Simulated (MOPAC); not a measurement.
# [CH2FGeO2]− (SMILES O=[C]([O-])[GeH2][F]): an attempt with MOPAC

Wanted: the excited states of [CH2FGeO2]−.

The calculation is run with MOPAC 23.2.5.

7 further runs of the same task are left out: 6 that didn't finish, 1 set aside as unsound or not needed.

## (1) The structure to begin with

[CH2FGeO2]−: 7 atoms, total charge -1, spin state singlet. SMILES: `O=[C]([O-])[GeH2][F]`. Geometry: a GFN2-xTB relaxation, a rough one for these elements and not checked as a minimum. This is one conformer, not always the lowest.

Bond lengths: O1–C2 1.185 Å, C2–O3 1.185 Å, Ge4–F5 1.890 Å, Ge4–H6 1.648 Å, Ge4–H7 1.661 Å. Angles: O1–C2–O3 145.9°, F5–Ge4–H6 92.4°, F5–Ge4–H7 92.2°, H6–Ge4–H7 92.7°. A long bond or contact: C2–Ge4 2.379 Å.

## (2) The input as written

Input file job.mop:

```
PM7- EPS=78.4 MECI ITRY=56 C.I.=(24,2) 1SCF CHARGE=-1 AUX(PRECISION=6) T=10M THREADS=1
CH2FGeO2 charge -1

O     0.000000  0    0.000000  0    0.000000  0   0   0   0
C     1.185243  1    0.000000  0    0.000000  0   1   0   0
O     1.185416  1  145.880060  1    0.000000  0   2   1   0
Ge    2.378919  1  108.598800  1  179.961770  1   2   1   3
F     1.890062  1  109.080200  1  -85.495480  1   4   2   1
H     1.648226  1   92.416240  1  126.767960  1   4   5   2
H     1.661351  1   92.684060  1  -92.280260  1   4   6   5
```

Command:

```
$ mopac job.mop
```

job.out:

```text
MOPAC v23.2.5
PM7- CALCULATION RESULTS

 *  PM7        - The PM7 Hamiltonian to be used
 *
 *
 *
 *                 CHARGE ON SYSTEM = -1
 *
 *
 *
 *  C.I.=(N,M) - 2 DOUBLY FILLED LEVELS USED IN A C.I. INVOLVING 24 M.O.'S
 *  EPS=78.4   - USE COSMO IMPLICIT SOLVATION MODEL
 *  1SCF       - DO 1 SCF AND THEN STOP
 *  THREADS=1  - MULTI-THREADING NOT USED
 *  ITRY=      - DO A MAXIMUM OF    56 ITERATIONS FOR SCF
 *  AUX        - OUTPUT AUXILIARY INFORMATION
 *  MECI       - M.E.C.I. WORKING TO BE PRINTED
PM7- EPS=78.4 MECI ITRY=56 C.I.=(24,2) 1SCF CHARGE=-1 AUX(PRECISION=6) T=10M THREADS=1
 CH2FGeO2 charge -1

  ATOM    CHEMICAL      BOND LENGTH      BOND ANGLE     TWIST ANGLE
 NUMBER    SYMBOL       (ANGSTROMS)      (DEGREES)       (DEGREES)
   (I)                     NA:I           NB:NA:I       NC:NB:NA:I       NA    NB    NC
     1       O          0.00000000       0.0000000       0.0000000        0     0     0
     2       C          1.18524300  *    0.0000000       0.0000000        1     0     0
     3       O          1.18541600  *  145.8800600  *    0.0000000        2     1     0
     4      Ge          2.37891900  *  108.5988000  *  179.9617700  *     2     1     3
     5       F          1.89006200  *  109.0802000  *  -85.4954800  *     4     2     1
     6       H          1.64822600  *   92.4162400  *  126.7679600  *     4     5     2
     7       H          1.66135100  *   92.6840600  *  -92.2802600  *     4     6     5

          CARTESIAN COORDINATES

    NO.       ATOM           X           Y           Z

     1         O          0.0000      0.0000      0.0000
     2         C          1.1852      0.0000      0.0000
     3         O          2.1666      0.6649      0.0000
     4        Ge          1.9440     -2.2547      0.0015
     5         F          2.0081     -2.8838      1.7826
     6         H          3.5091     -2.6871     -0.2813
     7         H          1.3601     -3.7064     -0.5568

           Empirical Formula: C H2 O2 Ge F  =     7 atoms

      MOLECULAR POINT GROUP   :   C1

      RHF CALCULATION, NO. OF DOUBLY OCCUPIED LEVELS = 15

          Number of doubly-occupied levels requested in C.I.: 2
          Total number of M.O.s requested in C.I.:           24
          Calculated number of empty M.O.s requested in C.I.:22
          Index of highest M.O. requested in C.I.:           37
          Number of M.O.s in system:                         22

          NUMBER OF M.O.s REQUESTED IN C.I. IS GREATER THAN THE NUMBER OF ORBITALS

 *                                                                            *
 *     Error and normal termination messages reported in this calculation     *
 *                                                                            *
 * NUMBER OF M.O.s REQUESTED IN C.I. IS GREATER THAN THE NUMBER OF ORBITALS   *
 * JOB ENDED NORMALLY                                                         *
 *                                                                            *

 TOTAL JOB TIME:             0.01 SECONDS

 == MOPAC DONE ==
```

Run time: 0.02 s. Hardware: 1 thread of Arm Neoverse N1, shared host.

## (3) Diagnosis

The input was rejected.

The fault: the space asked for is larger than the program or the molecule allows.
